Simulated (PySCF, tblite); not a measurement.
# C₄H₉B₂NO₂: geometry, infrared bands and NMR shifts

What infrared bands and NMR shifts should C₄H₉B₂NO₂ (`CNB1CBOC=CO1`) show?

The runs use tblite 0.8.0 and PySCF 2.14.0, with density-fitted response routines of our own; the level of theory stands in each step. All values are computed, except where a source is named. Atoms count from 0, in the outputs and in this text.

## Step 1: Starting geometry

18 atoms, charge 0, multiplicity 1; geometry from: force field or distance geometry start.

Bonds of the start (Å): C0–N1 1.46, N1–B2 1.51, B2–C3 1.61, C3–B4 1.57, B4–O5 1.49, O5–C6 1.39, C6–C7 1.35, C7–O8 1.39, O8–B2 1.46, C0–H9 1.12, C0–H10 1.10, C0–H11 1.11, N1–H12 1.04, C3–H13 1.09, C3–H14 1.13, B4–H15 1.19, C6–H16 1.08, C7–H17 1.10.

## Step 2: Optimising the geometry with GFN2-xTB

What the job is given:

```
{"job": {"kind": "relax", "xc": "GFN2-xTB", "basis": "xTB"}, "charge": 0, "multiplicity": 1}
C      2.673400    -0.837200    -0.110400
N      1.900700     0.400300    -0.113300
B      0.497300     0.230000     0.404800
C     -0.306800     1.620400     0.557000
B     -1.749400     1.562300    -0.058200
O     -2.529000     0.445500    -0.668800
C     -2.438000    -0.904200    -0.367800
C     -1.379700    -1.549800     0.161200
O     -0.126700    -1.089300     0.530900
H      2.465600    -1.481600     0.778300
H      3.737200    -0.561500    -0.059600
H      2.553900    -1.398100    -1.064100
H      1.811800     0.770400    -1.084800
H      0.272900     2.354600    -0.010400
H     -0.343800     1.963600     1.629000
H     -2.203500     2.639700    -0.291000
H     -3.296600    -1.530900    -0.554900
H     -1.548000    -2.627800     0.310400
```

On the command line:

```sh
$ OMP_NUM_THREADS=1 python probes_run.py task.json out
```

The driver reads the jobs from task.json and runs them one after another.

**Question.** This job is followed by: GFN2-xTB harmonic vibrations, gas phase; GIAO PBE0/pcSseg-1 NMR shielding, non-relativistic, gas phase. Predict these results of the whole session: strongest single infrared mode (GFN2-xTB); zero-point energy (GFN2-xTB); ¹³C shifts against TMS (PBE0/pcSseg-1); ¹H shifts against TMS (PBE0/pcSseg-1, means over atoms taken as alike); ¹⁵N shifts against NH3 (PBE0/pcSseg-1); ¹¹B shifts against BF3·OEt2 (PBE0/pcSseg-1); ¹⁷O shifts against H2O (PBE0/pcSseg-1).

**Answer**, as computed:

```
                                                              quantity                                   value
                             strongest single infrared mode (GFN2-xTB)                   1340 cm⁻¹, 323 km/mol
                                          zero-point energy (GFN2-xTB)                           86.9 kcal/mol
                                ¹³C shifts against TMS (PBE0/pcSseg-1)            136.2, 133.0, 30.1, 19.2 ppm
¹H shifts against TMS (PBE0/pcSseg-1, means over atoms taken as alike)  6.33, 6.30, 5.23, 2.94, 2.68, 0.78 ppm
                                ¹⁵N shifts against NH3 (PBE0/pcSseg-1)                                90.1 ppm
                           ¹¹B shifts against BF3·OEt2 (PBE0/pcSseg-1)                          44.2, 25.0 ppm
                                ¹⁷O shifts against H2O (PBE0/pcSseg-1)                        237.5, 177.8 ppm
```

The optimisation took 133 steps and gained 1.916 eV; among the close pairs (by a distance rule), B4–O5 changed most, from 1.493 to 1.339 Å. All 48 modes are real, so the xTB geometry is a minimum. The strongest single mode, at 1340 cm⁻¹, has its largest shares on H16, B4 and O5 (the list is cut at 3 atoms). Unscaled tight-binding wavenumbers are off by several per cent, some by more. Its intensities can rank the bands wrongly. At PBE0/pcSseg-1: The widest tensor belongs to O5: span 402 ppm, with a paramagnetic part of -294 ppm.

Wall times with 18 atoms in the input: PBE0/pcSseg-1 NMR shielding in PySCF, 54 s, on one thread of Arm Neoverse N1. The hosts were shared, so the times are rough.
